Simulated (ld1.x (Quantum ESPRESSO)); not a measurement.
# Cm: generating and testing an ultrasoft potential

Do these settings give a usable potential? It is generated, then checked for transferability, scattering, ghosts and hardness.

Program: ld1.x (Quantum ESPRESSO) 7.5. Reference atom: PBE, scalar-relativistic, spherical and spin-unpolarised. All values are calculated.

**1. The design**

The settings as typed:

* element: curium (Cm, Z = 96)
* type: ultrasoft
* frozen core: [Xe] 4f14 5d10
* valence charge: 18
* reference configuration: 5f7 6s2 6p6 6d1 7s1 7p1
* partial waves: 6s (bound): rcut 1.95, rcutus 2.10 bohr; 7s (bound): rcut 1.95, rcutus 2.10 bohr; 6p (bound): rcut 2.55, rcutus 3.30 bohr; 7p (bound): rcut 2.55, rcutus 3.30 bohr; 6d (bound): rcut 2.70, rcutus 2.95 bohr; 6d channel at 0.55 Ry: rcut 2.70, rcutus 2.95 bohr; 5f (bound): rcut 1.05, rcutus 1.15 bohr; 5f channel at 2.4 Ry: rcut 1.05, rcutus 1.15 bohr
* local potential: all-electron potential smoothed inside 2.05 bohr (lloc = -2)
* core correction: not asked for
* augmentation charge: PSQ, inside the norm-conserving radii

The outer shells as boxes (Hund's rule for the drawing; the calculation is spin-unpolarised):

```
[Xe] core
4f [↑↓][↑↓][↑↓][↑↓][↑↓][↑↓][↑↓]
5d [↑↓][↑↓][↑↓][↑↓][↑↓]
5f [↑ ][↑ ][↑ ][↑ ][↑ ][↑ ][↑ ]
6s [↑↓]
6p [↑↓][↑↓][↑↓]
6d [↑ ][  ][  ][  ][  ]
7s [↑ ]
7p [↑ ][  ][  ]
```

The nodes and maxima of the atom's own shells, from an earlier all-electron run, set the scale for the radii.

All-electron outer shells of the reference configuration (PBE, scalar-relativistic, ld1.x):

```
shell  level (eV)  outermost node (bohr)  outermost maximum (bohr)
   5p     -249.06                   0.38                      0.65
   5d     -122.61                   0.40                      0.73
   6s      -57.64                   0.72                      1.23
   6p      -27.53                   0.82                      1.49
   5f       -8.37                   0.40                      0.91
   7s       -5.49                   1.60                      3.19
   6d       -3.20                   0.98                      2.19
   7p       -1.81                   2.05                      4.64
```

**2. The generation run**

Cm.in reads:

```
 &input
   title='Cm', zed=96., rel=1, dft='PBE', iswitch=3,
   config='[Rn] 5f7 6d1 7s1 7p1',
   nld=4, rlderiv=3.60, eminld=-6.0, emaxld=5.0, deld=0.02
 /
 &inputp
   pseudotype=3, tm=.true., lloc=-2, rcloc=2.05,
   nlcc=.false.,
   which_augfun='PSQ', rmatch_augfun_nc=.true.,
   file_pseudopw='Cm.UPF', file_wfcaegen='ae.wfc', file_wfcncgen='nc.wfc', file_beta='beta', file_chi='chi', file_wfcusgen='us.wfc'
 /
8
6S  1  0   2.00   0.00  1.95  2.10  0.0
7S  2  0   1.00   0.00  1.95  2.10  0.0
6P  2  1   6.00   0.00  2.55  3.30  0.0
7P  3  1   1.00   0.00  2.55  3.30  0.0
6D  3  2   1.00   0.00  2.70  2.95  0.0
6D  3  2   0.00   0.55  2.70  2.95  0.0
5F  4  3   7.00   0.00  1.05  1.15  0.0
5F  4  3   0.00   2.40  1.05  1.15  0.0
 &test
   configts(1)='5f7 6s2 6p6 6d1 7s1 7p1'
 /
```

Run with:

```sh
$ ld1.x < Cm.in > Cm.out
```

The output, Cm.out (without the banner and most projector matrices):

```text
     Program LD1 v.7.5
     --------------------------- All-electron run ----------------------------

     Cm
     scalar relativistic calculation

     atomic number is 96.00
     dft =PBE   lsd =0 sic =0 latt =0  beta=0.20 tr2=1.0E-14
     Exchange-correlation= PBE
                           (   1   4   3   4   0   0   0)
     mesh =1295 r(mesh) = 100.54967 a.u. xmin = -7.00 dx = 0.01250
     1 Ry =  13.60569312 eV, c = 137.03599908

     n l     nl                  e(Ry)          e(Ha)          e(eV)
     1 0     1S 1( 2.00)     -9480.4014     -4740.2007   -128987.4325
     2 0     2S 1( 2.00)     -1802.3068      -901.1534    -24521.6338
     2 1     2P 1( 6.00)     -1471.8887      -735.9444    -20026.0663
     3 0     3S 1( 2.00)      -461.5530      -230.7765     -6279.7490
     3 1     3P 1( 6.00)      -370.8499      -185.4249     -5045.6695
     4 0     4S 1( 2.00)      -120.8252       -60.4126     -1643.9107
     4 1     4P 1( 6.00)       -91.2787       -45.6393     -1241.9100
     3 2     3D 1(10.00)      -297.7804      -148.8902     -4051.5086
     5 0     5S 1( 2.00)       -27.6274       -13.8137      -375.8899
     5 1     5P 1( 6.00)       -18.3055        -9.1528      -249.0596
     4 2     4D 1(10.00)       -63.4880       -31.7440      -863.7983
     6 0     6S 1( 2.00)        -4.2368        -2.1184       -57.6447
     5 2     5D 1(10.00)        -9.0118        -4.5059      -122.6121
     4 3     4F 1(14.00)       -34.6825       -17.3412      -471.8790
     6 1     6P 1( 6.00)        -2.0231        -1.0116       -27.5263
     5 3     5F 1( 7.00)        -0.6150        -0.3075        -8.3678
     6 2     6D 1( 1.00)        -0.2349        -0.1175        -3.1964
     7 0     7S 1( 1.00)        -0.4035        -0.2017        -5.4895
     7 1     7P 1( 1.00)        -0.1330        -0.0665        -1.8092

     final scf error:  7.7E-15 reached in  28 iterations

     Etot =  -62451.056844 Ry,  -31225.528422 Ha, -849689.914620 eV

     Ekin =   75031.449530 Ry,   37515.724765 Ha, 1020854.876876 eV
     Encl = -159515.687144 Ry,  -79757.843572 Ha,-2170321.487581 eV
     Eh   =   23053.075379 Ry,   11526.537690 Ha,  313653.069153 eV
     Exc  =   -1019.894609 Ry,    -509.947305 Ha,  -13876.373069 eV

     normalization and overlap integrals

     s(1S/1S) =  1.000000  <r> =   0.0128  <r2> =    0.0002  r(max) =   0.0075
     s(2S/2S) =  1.000000  <r> =   0.0536  <r2> =    0.0034  r(max) =   0.0450
     s(2P/2P) =  1.000000  <r> =   0.0506  <r2> =    0.0031  r(max) =   0.0392
     s(3S/3S) =  1.000000  <r> =   0.1385  <r2> =    0.0220  r(max) =   0.1285
     s(3P/3P) =  1.000000  <r> =   0.1439  <r2> =    0.0240  r(max) =   0.1318
     s(4S/4S) =  1.000000  <r> =   0.2986  <r2> =    0.1006  r(max) =   0.2860
     s(4P/4P) =  1.000000  <r> =   0.3237  <r2> =    0.1189  r(max) =   0.3082
     s(3D/3D) =  1.000000  <r> =   0.1312  <r2> =    0.0201  r(max) =   0.1079
     s(5S/5S) =  1.000000  <r> =   0.6128  <r2> =    0.4196  r(max) =   0.5831
     s(5P/5P) =  1.000000  <r> =   0.6923  <r2> =    0.5377  r(max) =   0.6526
     s(4D/4D) =  1.000000  <r> =   0.3351  <r2> =    0.1291  r(max) =   0.3082
     s(6S/6S) =  1.000000  <r> =   1.3433  <r2> =    2.0157  r(max) =   1.2345
     s(5D/5D) =  1.000000  <r> =   0.8044  <r2> =    0.7344  r(max) =   0.7303
     s(4F/4F) =  1.000000  <r> =   0.3275  <r2> =    0.1250  r(max) =   0.2653
     s(6P/6P) =  1.000000  <r> =   1.6781  <r2> =    3.1724  r(max) =   1.4891
     s(5F/5F) =  1.000000  <r> =   1.2262  <r2> =    1.8546  r(max) =   0.9145
     s(6D/6D) =  1.000000  <r> =   3.0221  <r2> =   11.0205  r(max) =   2.1938
     s(7S/7S) =  1.000000  <r> =   3.7363  <r2> =   15.7991  r(max) =   3.1920
     s(7P/7P) =  1.000000  <r> =   5.6137  <r2> =   36.0701  r(max) =   4.6444

     ------------------------ End of All-electron run ------------------------

     --------------------- Generating US pseudopotential ---------------------

      Generating local potential from pseudized AE potential:
      Matching radius rcloc =   2.0500
      Enforcing V''(0)=0 (lloc=-2)

      Local pseudo, rcloc= 2.035 Estimated cut-off energy=     7.75 Ry
      Wfc-us  6S rcutus= 2.087  Estimated cut-off energy=    12.73 Ry
      Wfc-us  7S rcutus= 2.087  Estimated cut-off energy=    25.31 Ry
      Wfc-us  6P rcutus= 3.273  Estimated cut-off energy=     8.34 Ry
      Wfc-us  7P rcutus= 3.273  Estimated cut-off energy=    15.57 Ry
      Wfc-us  6D rcutus= 2.961  Estimated cut-off energy=    13.02 Ry
      Wfc-us  6D rcutus= 2.961  Estimated cut-off energy=    17.50 Ry
      Wfc-us  5F rcutus= 1.145  Estimated cut-off energy=   118.38 Ry
      Wfc-us  5F rcutus= 1.145  Estimated cut-off energy=   129.91 Ry

     Q pseudized with Bessel functions
     Expected ecutrho=     522.2828 due to l1=  3   l2=  3

     ------------------- End of pseudopotential generation -------------------

     [... the all-electron block is printed once more ...]


     Computing logarithmic derivative in   3.59456
     Computing logarithmic derivative in   3.59456
     Computing the partial wave expansion
     R is outside the sphere for l=    0 j= 0.00
     R is outside the sphere for l=    0 j= 0.00
     R is outside the sphere for l=    1 j= 0.00
     R is outside the sphere for l=    1 j= 0.00
     R is outside the sphere for l=    2 j= 0.00
     R is outside the sphere for l=    2 j= 0.00
     R is outside the sphere for l=    3 j= 0.00
     R is outside the sphere for l=    3 j= 0.00

     ---------------------- Testing the pseudopotential ----------------------

     Cm
     scalar relativistic calculation

     atomic number is 96.00   valence charge is 18.00
     dft =PBE   lsd =0 sic =0 latt =0  beta=0.20 tr2=1.0E-14
     mesh =1295 r(mesh) = 100.54967 xmin = -7.00 dx = 0.01250

     n l     nl             e AE (Ry)        e PS (Ry)    De AE-PS (Ry)
     4 3     5F   1( 7.00)       -0.61502       -0.61500       -0.00003
     1 0     6S   1( 2.00)       -4.23681       -4.23679       -0.00002
     2 1     6P   1( 6.00)       -2.02314       -2.02312       -0.00002
     3 2     6D   1( 1.00)       -0.23493       -0.23492       -0.00001
     2 0     7S   1( 1.00)       -0.40347       -0.40346       -0.00001
     3 1     7P   1( 1.00)       -0.13297       -0.13297       -0.00000

     eps = 1.3E-15  iter =  6

     Etot =  -62451.056844 Ry,  -31225.528422 Ha, -849689.914620 eV
     Etotps =  -193.826910 Ry,     -96.913455 Ha,   -2637.149451 eV

     Ekin =     108.860768 Ry,      54.430384 Ha,    1481.126209 eV
     Encl =    -400.805017 Ry,    -200.402508 Ha,   -5453.230058 eV
     Ehrt =     174.138472 Ry,      87.069236 Ha,    2369.274614 eV
     Ecxc =     -19.813920 Ry,      -9.906960 Ha,    -269.582109 eV
     Epseu=     -56.207214 Ry,     -28.103607 Ha,    -764.738107 eV

     ---------------------- End of pseudopotential test ----------------------
```

It took 1.7 s on 1 thread of Neoverse-V1, shared host. (Generation and the later configuration tests together.)

Partial waves on a coarse radial grid (AE all-electron, PS pseudo):

```
r (bohr)    5f AE   5f PS
   0.165  -0.4354  0.0082
   0.330  -0.2652  0.1066
   0.495   0.3539  0.3791
   0.660   0.7818  0.7282
   0.825   0.9535  0.9477
   0.990   0.9632  0.9682
   1.155   0.8952  0.8952
   1.320   0.7981  0.7981
   1.485   0.6957  0.6957
   1.650   0.5988  0.5988
   1.815   0.5118  0.5118
   1.980   0.4358  0.4358
   2.145   0.3706  0.3706
   2.310   0.3150  0.3150
   2.475   0.2680  0.2680
   2.640   0.2283  0.2283
   2.805   0.1947  0.1947
   2.970   0.1665  0.1665
   3.135   0.1426  0.1426
   3.300   0.1223  0.1223
   3.465   0.1052  0.1052
   3.630   0.0906  0.0906
   3.795   0.0782  0.0782
   3.960   0.0675  0.0675
   4.125   0.0584  0.0584
   4.290   0.0506  0.0506
```

**3. Testing the new file in other configurations**

Cm.test.in reads:

```
 &input
   title='Cm', zed=96., rel=1, dft='PBE', iswitch=2,
   config='[Rn] 5f7 6d1 7s1 7p1'
 /
 &test
   file_pseudo='Cm.UPF', nconf=8,
   configts(1)='5f7 6s2 6p6 6d1 7s1 7p1',
   configts(2)='5f7 6s2 6p6 6d1 7s2 7p0',
   configts(3)='5f7 6s2 6p6 6d1 7s1 7p0',
   configts(4)='5f7 6s2 6p6 6d1 7s0 7p0',
   configts(5)='5f6 6s2 6p6 6d2 7s1 7p0',
   configts(6)='5f7 6s2 6p6 6d1 7s0 7p1',
   configts(7)='5f7 6s2 6p6 6d2 7s0 7p0',
   configts(8)='5f7 6s2 6p5 6d1 7s2 7p0'
 /
```

Run with:

```sh
$ ld1.x < Cm.test.in > Cm.test.out
```

Cm.test.out, the pseudopotential blocks:

```text
     ---------------------- Testing the pseudopotential ----------------------

     Cm
     scalar relativistic calculation

     atomic number is 96.00   valence charge is 18.00
     dft =PBE   lsd =0 sic =0 latt =0  beta=0.20 tr2=1.0E-14
     mesh =1295 r(mesh) = 100.54967 xmin = -7.00 dx = 0.01250

     n l     nl             e AE (Ry)        e PS (Ry)    De AE-PS (Ry)
     4 3     5F   1( 7.00)       -0.61502       -0.61500       -0.00003
     1 0     6S   1( 2.00)       -4.23681       -4.23679       -0.00002
     2 1     6P   1( 6.00)       -2.02314       -2.02312       -0.00002
     3 2     6D   1( 1.00)       -0.23493       -0.23492       -0.00001
     2 0     7S   1( 1.00)       -0.40347       -0.40346       -0.00001
     3 1     7P   1( 1.00)       -0.13297       -0.13297       -0.00000

     eps = 1.3E-15  iter =  6

     Etot =  -62451.056844 Ry,  -31225.528422 Ha, -849689.914621 eV
     Etotps =  -193.826910 Ry,     -96.913455 Ha,   -2637.149451 eV

     Ekin =     108.860768 Ry,      54.430384 Ha,    1481.126209 eV
     Encl =    -400.805017 Ry,    -200.402508 Ha,   -5453.230058 eV
     Ehrt =     174.138472 Ry,      87.069236 Ha,    2369.274614 eV
     Ecxc =     -19.813920 Ry,      -9.906960 Ha,    -269.582109 eV
     Epseu=     -56.207214 Ry,     -28.103607 Ha,    -764.738107 eV

     ---------------------- End of pseudopotential test ----------------------
```

7 tests gave no usable energy difference (5f7 6s2 6p6 6d1 7s2 7p0; 5f7 6s2 6p6 6d1 7s1 7p0; 5f7 6s2 6p6 6d1 7s0 7p0; 5f6 6s2 6p6 6d2 7s1 7p0; others); the test run stopped with "negative rho".

**4. Logarithmic derivatives**

Taken from the files of the generation run. The phase is arctan(r·u′/u) with u = r·R, unwrapped, with energies in Ry. A pole is an energy at which the radial function vanishes at the test radius. The pseudo phase is shifted by a multiple of π to meet the all-electron one at the reference energy. Levels narrower than the energy grid can be missing from the poles. Left out: p, where the overlap operator is not positive , so their phases aren't trusted. The last column is the largest difference on the grid between −1 and +1 Ry.

```tsv
channel	radius (bohr)	reference (Ry)	poles AE	poles PS	window around the reference with phases within 0.05 rad (Ry)	largest difference near zero (rad)
s	3.60	-0.40	-4.22, 0.69	-4.22, 0.68, 4.16	below 2.0	0.003
d	3.60	-0.23	0.18, 3.92	0.18, 4.37	below 1.6	0.000
f	3.60	-0.62	-0.60, 2.41	-0.60, 2.41	the whole range	0.000
```

Phases (rad) along the scan:

```
E (Ry)    s AE    s PS    f AE    f PS
 -6.00   1.449   1.449   1.460   1.460
 -5.48   1.443   1.443   1.456   1.456
 -4.96   1.434   1.434   1.450   1.450
 -4.44   1.421   1.421   1.444   1.444
 -3.92  -1.723  -1.723   1.436   1.436
 -3.40  -1.740  -1.740   1.427   1.427
 -2.88  -1.760  -1.760   1.416   1.416
 -2.36  -1.790  -1.790   1.402   1.402
 -1.84  -1.838  -1.838   1.383   1.383
 -1.32  -1.937  -1.937   1.354   1.354
 -0.80  -2.278  -2.279   1.283   1.283
 -0.28  -4.036  -4.036  -1.848  -1.848
  0.24  -4.586  -4.587  -1.994  -1.994
  0.76  -4.726  -4.729  -2.494  -2.494
  1.28  -4.810  -4.819  -4.118  -4.117
  1.80  -4.902  -4.931  -4.558  -4.558
  2.32  -5.079  -5.261  -4.695  -4.695
  2.84  -5.867  -7.186  -4.783  -4.783
  3.36  -7.360  -7.685  -4.882  -4.882
  3.88  -7.647  -7.810  -5.106  -5.105
  4.40  -7.746  -7.888  -6.579  -6.563
  4.92  -7.799  -7.983  -7.559  -7.556
```

**5. Plane-wave convergence, by spherical Bessel functions**

This step uses the generator's waves and projectors in a separate script. Basis: spherical Bessel functions vanishing at 20 bohr, q² up to the cutoff; potential fixed at the reference.

No cutoffs are read. The overlap operator is not positive in p (lowest eigenvalue -0.214), so the test is not defined there. Ghost test: ghost state, bound below the all-electron valence or empty levels of the same l: d at -1257.8 eV (p not tested).

**6. Summary of results**

| quantity | value |
| --- | --- |
| cutoffs | not determined |
| bound ghosts | d at -1257.79 eV |
| configuration tests | no usable energy difference |
| largest phase difference near zero energy, channels read | 0.003 rad |
| lowest eigenvalue of the overlap (Bessel basis) | -0.214 (p) |
| density cutoff estimated by the generator | 522 Ry |

In words: A bound ghost (d) makes it unfit for use: electrons can fall into a state that the atom doesn't have. The overlap operator is not positive definite in p, so a plane-wave run would break down once the basis is large enough. The test run broke off, so later configurations gave nothing; no test gave an energy difference. No cutoffs are read. Near zero energy the phases of the channels with partial waves that could be evaluated agree within 0.003 rad. These are tests on the free atom; a crystal test is still owed.
